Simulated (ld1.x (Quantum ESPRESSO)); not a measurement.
# In: generating and testing a PAW potential, part 2 of 2

Task: generate the file, and judge it by its errors in other configurations, its logarithmic derivatives, its ghosts and its cutoff.

ld1.x (Quantum ESPRESSO) 7.5; PBE, scalar-relativistic. Earlier steps stand in the parts before.

## Step 3: Testing the new file in other configurations

The input, In.test.in:

```
 &input
   title='In', zed=49., rel=1, dft='PBE', iswitch=2,
   config='[Kr] 4d10 5s2 5p1'
 /
 &test
   file_pseudo='In.UPF', nconf=8,
   configts(1)='4s2 4p6 4d10 5s2 5p1',
   configts(2)='4s2 4p6 4d10 5s2 5p0',
   configts(3)='4s2 4p6 4d10 5s1 5p0',
   configts(4)='4s2 4p6 4d10 5s0 5p0',
   configts(5)='4s2 4p6 4d10 5s2 5p0.5',
   configts(6)='4s2 4p6 4d10 5s1 5p2',
   configts(7)='4s2 4p6 4d9 5s2 5p1',
   configts(8)='4s1 4p6 4d10 5s2 5p1'
 /
```

Run with:

```
$ ld1.x < In.test.in > In.test.out
```

In.test.out, the pseudopotential blocks, each with the warnings that came before it:

```text
     ---------------------- Testing the pseudopotential ----------------------

     In
     scalar relativistic calculation

     atomic number is 49.00   valence charge is 21.00
     dft =SLA  PW   PBX  PBC   lsd =0 sic =0 latt =0  beta=0.20 tr2=1.0E-14
     mesh =1241 r(mesh) = 100.30140 xmin = -7.00 dx = 0.01250

     n l     nl             e AE (Ry)        e PS (Ry)    De AE-PS (Ry)
     1 0     4S   1( 2.00)       -8.79479       -8.79469       -0.00010
     2 1     4P   1( 6.00)       -5.74245       -5.74235       -0.00009
     3 2     4D   1(10.00)       -1.36879       -1.36872       -0.00007
     2 0     5S   1( 2.00)       -0.60349       -0.60348       -0.00001
     3 1     5P   1( 1.00)       -0.18511       -0.18510       -0.00001

     eps = 9.1E-15  iter =  6

     Etot =  -11763.278081 Ry,   -5881.639040 Ha, -160047.551690 eV
     Etotps =  -658.185305 Ry,    -329.092653 Ha,   -8955.067280 eV

     Ekin =     500.026168 Ry,     250.013084 Ha,    6803.202599 eV
     Encl =   -1163.517026 Ry,    -581.758513 Ha,  -15830.455595 eV
     Ehrt =     324.303310 Ry,     162.151655 Ha,    4412.371311 eV
     Ecxc =    -318.997757 Ry,    -159.498879 Ha,   -4340.185595 eV
     (Ecc =      -0.007026 Ry,      -0.003513 Ha,      -0.095591 eV)

     ---------------------- End of pseudopotential test ----------------------

     ---------------------- Testing the pseudopotential ----------------------

     In
     scalar relativistic calculation

     atomic number is 49.00   valence charge is 21.00
     dft =SLA  PW   PBX  PBC   lsd =0 sic =0 latt =0  beta=0.20 tr2=1.0E-14
     mesh =1241 r(mesh) = 100.30140 xmin = -7.00 dx = 0.01250

     n l     nl             e AE (Ry)        e PS (Ry)    De AE-PS (Ry)
     1 0     4S   1( 2.00)       -9.34337       -9.34482        0.00144
     2 1     4P   1( 6.00)       -6.29136       -6.29237        0.00101
     3 2     4D   1(10.00)       -1.91631       -1.91738        0.00107
     2 0     5S   1( 2.00)       -1.09694       -1.09682       -0.00012
     3 1     5P   1( 0.00)       -0.61969       -0.62008        0.00039

     eps = 5.9E-15  iter = 16

     Etot =  -11762.883901 Ry,   -5881.441951 Ha, -160042.188603 eV
     Etotps =  -657.790905 Ry,    -328.895452 Ha,   -8949.701187 eV
     dEtot_ae =       0.394180 Ry
     dEtot_ps =       0.394401 Ry,   Delta E=      -0.000221 Ry

     Ekin =     499.098834 Ry,     249.549417 Ha,    6790.585575 eV
     Encl =   -1151.368918 Ry,    -575.684459 Ha,  -15665.172172 eV
     Ehrt =     313.116906 Ry,     156.558453 Ha,    4260.172528 eV
     Ecxc =    -318.637726 Ry,    -159.318863 Ha,   -4335.287119 eV
     (Ecc =      -0.007026 Ry,      -0.003513 Ha,      -0.095591 eV)

     ---------------------- End of pseudopotential test ----------------------

     ---------------------- Testing the pseudopotential ----------------------

     In
     scalar relativistic calculation

     atomic number is 49.00   valence charge is 21.00
     dft =SLA  PW   PBX  PBC   lsd =0 sic =0 latt =0  beta=0.20 tr2=1.0E-14
     mesh =1241 r(mesh) = 100.30140 xmin = -7.00 dx = 0.01250

     n l     nl             e AE (Ry)        e PS (Ry)    De AE-PS (Ry)
     1 0     4S   1( 2.00)      -10.12208      -10.12199       -0.00009
     2 1     4P   1( 6.00)       -7.06995       -7.06981       -0.00015
     3 2     4D   1(10.00)       -2.68486       -2.68497        0.00011
     2 0     5S   1( 1.00)       -1.73982       -1.73974       -0.00007
     3 1     5P   1( 0.00)       -1.19185       -1.19209        0.00025

     eps = 4.2E-15  iter = 12

     Etot =  -11761.470178 Ry,   -5880.735089 Ha, -160022.953921 eV
     Etotps =  -656.377045 Ry,    -328.188522 Ha,   -8930.464647 eV
     dEtot_ae =       1.807903 Ry
     dEtot_ps =       1.808260 Ry,   Delta E=      -0.000358 Ry

     Ekin =     498.057138 Ry,     249.028569 Ha,    6776.412581 eV
     Encl =   -1134.415496 Ry,    -567.207748 Ha,  -15434.509109 eV
     Ehrt =     298.097918 Ry,     149.048959 Ha,    4055.828789 eV
     Ecxc =    -318.116605 Ry,    -159.058303 Ha,   -4328.196908 eV
     (Ecc =      -0.007026 Ry,      -0.003513 Ha,      -0.095591 eV)

     ---------------------- End of pseudopotential test ----------------------

     ---------------------- Testing the pseudopotential ----------------------

     In
     scalar relativistic calculation

     atomic number is 49.00   valence charge is 21.00
     dft =SLA  PW   PBX  PBC   lsd =0 sic =0 latt =0  beta=0.20 tr2=1.0E-14
     mesh =1241 r(mesh) = 100.30140 xmin = -7.00 dx = 0.01250

     n l     nl             e AE (Ry)        e PS (Ry)    De AE-PS (Ry)
     1 0     4S   1( 2.00)      -10.97255      -10.97064       -0.00191
     2 1     4P   1( 6.00)       -7.91933       -7.91788       -0.00145
     3 2     4D   1(10.00)       -3.51966       -3.51844       -0.00121
     2 0     5S   1( 0.00)       -2.43012       -2.43043        0.00031
     3 1     5P   1( 0.00)       -1.81351       -1.81311       -0.00040

     eps = 6.5E-15  iter = 16

     Etot =  -11759.388675 Ry,   -5879.694338 Ha, -159994.633626 eV
     Etotps =  -654.295116 Ry,    -327.147558 Ha,   -8902.138557 eV
     dEtot_ae =       3.889406 Ry
     dEtot_ps =       3.890189 Ry,   Delta E=      -0.000783 Ry

     Ekin =     496.453033 Ry,     248.226517 Ha,    6754.587617 eV
     Encl =   -1115.645146 Ry,    -557.822573 Ha,  -15179.125487 eV
     Ehrt =     282.474644 Ry,     141.237322 Ha,    3843.263327 eV
     Ecxc =    -317.577647 Ry,    -158.788824 Ha,   -4320.864014 eV
     (Ecc =      -0.007026 Ry,      -0.003513 Ha,      -0.095591 eV)

     ---------------------- End of pseudopotential test ----------------------

     ---------------------- Testing the pseudopotential ----------------------

     In
     scalar relativistic calculation

     atomic number is 49.00   valence charge is 21.00
     dft =SLA  PW   PBX  PBC   lsd =0 sic =0 latt =0  beta=0.20 tr2=1.0E-14
     mesh =1241 r(mesh) = 100.30140 xmin = -7.00 dx = 0.01250

     n l     nl             e AE (Ry)        e PS (Ry)    De AE-PS (Ry)
     1 0     4S   1( 2.00)       -9.05130       -9.05176        0.00046
     2 1     4P   1( 6.00)       -5.99911       -5.99941        0.00029
     3 2     4D   1(10.00)       -1.62509       -1.62543        0.00034
     2 0     5S   1( 2.00)       -0.83741       -0.83733       -0.00009
     3 1     5P   1( 0.50)       -0.39025       -0.39034        0.00009

     eps = 5.9E-15  iter = 15

     Etot =  -11763.135469 Ry,   -5881.567734 Ha, -160045.611355 eV
     Etotps =  -658.042640 Ry,    -329.021320 Ha,   -8953.126221 eV
     dEtot_ae =       0.142612 Ry
     dEtot_ps =       0.142665 Ry,   Delta E=      -0.000053 Ry

     Ekin =     499.677743 Ry,     249.838872 Ha,    6798.462032 eV
     Encl =   -1157.899894 Ry,    -578.949947 Ha,  -15754.030629 eV
     Ehrt =     319.010719 Ry,     159.505359 Ha,    4340.361946 eV
     Ecxc =    -318.831208 Ry,    -159.415604 Ha,   -4337.919570 eV
     (Ecc =      -0.007026 Ry,      -0.003513 Ha,      -0.095591 eV)

     ---------------------- End of pseudopotential test ----------------------

     ---------------------- Testing the pseudopotential ----------------------

     In
     scalar relativistic calculation

     atomic number is 49.00   valence charge is 21.00
     dft =SLA  PW   PBX  PBC   lsd =0 sic =0 latt =0  beta=0.20 tr2=1.0E-14
     mesh =1241 r(mesh) = 100.30140 xmin = -7.00 dx = 0.01250

     n l     nl             e AE (Ry)        e PS (Ry)    De AE-PS (Ry)
     1 0     4S   1( 2.00)       -8.91845       -8.91641       -0.00204
     2 1     4P   1( 6.00)       -5.86606       -5.86479       -0.00127
     3 2     4D   1(10.00)       -1.48767       -1.48626       -0.00141
     2 0     5S   1( 1.00)       -0.67620       -0.67696        0.00077
     3 1     5P   1( 2.00)       -0.23658       -0.23639       -0.00019

     eps = 2.7E-15  iter = 29

     Etot =  -11762.848787 Ry,   -5881.424393 Ha, -160041.710847 eV
     Etotps =  -657.755549 Ry,    -328.877775 Ha,   -8949.220155 eV
     dEtot_ae =       0.429294 Ry
     dEtot_ps =       0.429756 Ry,   Delta E=      -0.000462 Ry

     Ekin =     500.444507 Ry,     250.222254 Ha,    6808.894391 eV
     Encl =   -1161.213708 Ry,    -580.606854 Ha,  -15799.117357 eV
     Ehrt =     321.922953 Ry,     160.961476 Ha,    4379.984906 eV
     Ecxc =    -318.909302 Ry,    -159.454651 Ha,   -4338.982095 eV
     (Ecc =      -0.007026 Ry,      -0.003513 Ha,      -0.095591 eV)

     ---------------------- End of pseudopotential test ----------------------

     ---------------------- Testing the pseudopotential ----------------------

     In
     scalar relativistic calculation

     atomic number is 49.00   valence charge is 21.00
     dft =SLA  PW   PBX  PBC   lsd =0 sic =0 latt =0  beta=0.20 tr2=1.0E-14
     mesh =1241 r(mesh) = 100.30140 xmin = -7.00 dx = 0.01250

     n l     nl             e AE (Ry)        e PS (Ry)    De AE-PS (Ry)
     1 0     4S   1( 2.00)       -9.86194       -9.86600        0.00406
     2 1     4P   1( 6.00)       -6.79141       -6.79455        0.00315
     3 2     4D   1( 9.00)       -2.35305       -2.35556        0.00251
     2 0     5S   1( 2.00)       -1.27855       -1.27750       -0.00104
     3 1     5P   1( 1.00)       -0.74467       -0.74561        0.00094

     eps = 6.2E-15  iter = 22

     Etot =  -11761.432155 Ry,   -5880.716077 Ha, -160022.436583 eV
     Etotps =  -656.337670 Ry,    -328.168835 Ha,   -8929.928928 eV
     dEtot_ae =       1.845926 Ry
     dEtot_ps =       1.847635 Ry,   Delta E=      -0.001709 Ry

     Ekin =     497.122234 Ry,     248.561117 Ha,    6763.692556 eV
     Encl =   -1139.878368 Ry,    -569.939184 Ha,  -15508.835268 eV
     Ehrt =     304.226732 Ry,     152.113366 Ha,    4139.215557 eV
     Ecxc =    -317.808268 Ry,    -158.904134 Ha,   -4324.001773 eV
     (Ecc =      -0.007026 Ry,      -0.003513 Ha,      -0.095591 eV)

     ---------------------- End of pseudopotential test ----------------------

     Warning: n=1, l=0 expected 0 nodes, found 1
     ---------------------- Testing the pseudopotential ----------------------

     In
     scalar relativistic calculation

     atomic number is 49.00   valence charge is 21.00
     dft =SLA  PW   PBX  PBC   lsd =0 sic =0 latt =0  beta=0.20 tr2=1.0E-14
     mesh =1241 r(mesh) = 100.30140 xmin = -7.00 dx = 0.01250

     n l     nl             e AE (Ry)        e PS (Ry)    De AE-PS (Ry)
     1 0     4S   1( 1.00)       -9.99313      -10.00067        0.00753  !
     2 1     4P   1( 6.00)       -6.90892       -6.91535        0.00643  !
     3 2     4D   1(10.00)       -2.43824       -2.44258        0.00434
     2 0     5S   1( 2.00)       -1.28719       -1.28548       -0.00172
     3 1     5P   1( 1.00)       -0.74785       -0.74933        0.00148

     eps = 4.9E-17  iter = 25

     Etot =  -11753.903445 Ry,   -5876.951723 Ha, -159920.003276 eV
     Etotps =  -648.803257 Ry,    -324.401628 Ha,   -8827.418006 eV
     dEtot_ae =       9.374635 Ry
     dEtot_ps =       9.382049 Ry,   Delta E=      -0.007413 Ry

     Ekin =     487.799526 Ry,     243.899763 Ha,    6636.850657 eV
     Encl =   -1121.613183 Ry,    -560.806591 Ha,  -15260.324768 eV
     Ehrt =     302.408554 Ry,     151.204277 Ha,    4114.477980 eV
     Ecxc =    -317.398154 Ry,    -158.699077 Ha,   -4318.421875 eV
     (Ecc =      -0.007026 Ry,      -0.003513 Ha,      -0.095591 eV)

     ---------------------- End of pseudopotential test ----------------------
```

The tests as a table, with energies relative to 4s2 4p6 4d10 5s2 5p1. A star marks tests that logged a warning.

| valence configuration | charge | ΔE all-electron (eV) | error AE − PS (meV) |
| --- | --- | --- | --- |
| 4s2 4p6 4d10 5s2 5p0 | +1 | 5.363 | -3.0 |
| 4s2 4p6 4d10 5s1 5p0 | +2 | 24.598 | -4.9 |
| 4s2 4p6 4d10 5s0 5p0 | +3 | 52.918 | -11 |
| 4s2 4p6 4d10 5s2 5p0.5 | +0.5 | 1.940 | -0.7 |
| 4s2 4p6 4d10 5s1 5p2 | 0 | 5.841 | -6.3 |
| 4s2 4p6 4d9 5s2 5p1 | +1 | 25.115 | -23 |
| 4s1 4p6 4d10 5s2 5p1 * | +1 | 127.548 | -101 |

## Step 4: Logarithmic derivatives

Taken from the files of the generation run. The phase is arctan(r·u′/u) with u = r·R, unwrapped, with energies in Ry. A pole is an energy at which the radial function vanishes at the test radius. The pseudo phase is shifted by a multiple of π to meet the all-electron one at the reference energy. Levels narrower than the energy grid can be missing from the poles. Left out: p, where the overlap operator is not positive , so their phases aren't trusted. The last column is the largest difference on the grid between −1 and +1 Ry.

| channel | radius (bohr) | reference (Ry) | poles AE | poles PS | window around the reference with phases within 0.05 rad (Ry) | largest difference near zero (rad) |
| --- | --- | --- | --- | --- | --- | --- |
| s | 2.15 | -0.60 | -8.76, 3.19 | -8.76, 3.20 | the whole range | 0.000 |
| d | 2.15 | -1.37 | -1.01 | -2.38, -1.01 | -2.3 to 1.9 | 0.009 |

Phases (rad) along the scan:

```
E (Ry)    d AE    d PS    s AE    s PS
-11.00   1.429   4.570   1.416   1.416
-10.52   1.426   4.567   1.411   1.411
-10.04   1.422   4.563   1.404   1.404
 -9.56   1.419   4.559   1.395   1.395
 -9.08   1.414   4.555   1.367   1.367
 -8.60   1.410   4.550  -1.705  -1.705
 -8.12   1.405   4.545  -1.739  -1.739
 -7.64   1.400   4.540  -1.751  -1.751
 -7.16   1.393   4.534  -1.761  -1.761
 -6.68   1.387   4.527  -1.771  -1.771
 -6.20   1.379   4.519  -1.782  -1.782
 -5.72   1.370   4.510  -1.795  -1.795
 -5.24   1.360   4.499  -1.809  -1.809
 -4.76   1.348   4.486  -1.826  -1.826
 -4.28   1.332   4.470  -1.847  -1.847
 -3.80   1.313   4.450  -1.873  -1.873
 -3.32   1.285   4.421  -1.907  -1.907
 -2.84   1.243   4.373  -1.953  -1.953
 -2.36   1.160   1.479  -2.020  -2.020
 -1.88   0.878   0.886  -2.125  -2.125
 -1.40  -1.096  -1.095  -2.311  -2.311
 -0.92  -1.611  -1.611  -2.683  -2.683
 -0.44  -1.731  -1.731  -3.357  -3.357
  0.04  -1.802  -1.802  -3.971  -3.971
  0.52  -1.867  -1.863  -4.287  -4.287
  1.00  -1.940  -1.931  -4.450  -4.450
  1.48  -2.040  -2.019  -4.547  -4.547
  1.96  -2.199  -2.146  -4.611  -4.611
  2.44  -2.488  -2.351  -4.658  -4.657
  2.92  -3.031  -2.707  -4.694  -4.694
  3.40  -3.695  -3.253  -4.725  -4.725
  3.88  -4.110  -3.772  -4.752  -4.752
  4.36  -4.324  -4.094  -4.777  -4.777
  4.84  -4.447  -4.278  -4.802  -4.801
```

## Step 5: Plane-wave convergence, by spherical Bessel functions

A separate test, outside the generator: the pseudo-atom's Hamiltonian at the reference potential is diagonalised in spherical Bessel functions j_l(qr) that vanish at 20 bohr, with q² up to the cutoff.

No cutoffs are read. The overlap operator is not positive in p (lowest eigenvalue -0.104), so the test is not defined there. Ghost test: ghost state, bound below the all-electron valence or empty levels of the same l: d at -32.2 eV (p not tested).

## Step 6: Results

The summary covers parts 1 to 2.

```
                                                quantity                                                            value
                                                 cutoffs                                                   not determined
                                            bound ghosts                                                   d at -32.19 eV
                            largest test error (AE − PS)  -101 meV, for 4s1 4p6 4d10 5s2 5p1 (this test logged a warning)
largest phase difference near zero energy, channels read                                                        0.009 rad
         lowest eigenvalue of the overlap (Bessel basis)                                                       -0.104 (p)
               density cutoff estimated by the generator                                                           194 Ry
```

What this shows: A bound ghost (d) makes it unfit for use: electrons can fall into a state that the atom doesn't have. The overlap operator is not positive definite in p, so a plane-wave run would break down once the basis is large enough. By total energies transferability is fair for so large an energy: the largest error is 101 meV on 127.5 eV, for 4s1 4p6 4d10 5s2 5p1. That test lies far up in energy; among those under 40 eV, nearer to bonding, the largest error is 23 meV. No cutoffs are read. Near zero energy the phases of the channels with partial waves that could be evaluated agree within 0.009 rad. The pseudo curves have a pole with no partner nearby in the atom's: d at -2.38 Ry. All of this concerns the isolated atom, not yet a solid.

Cost: the run behind this needed 1.9 s (wall time) on one thread of Arm Neoverse V2. The machine was shared with other jobs, which can slow a run.
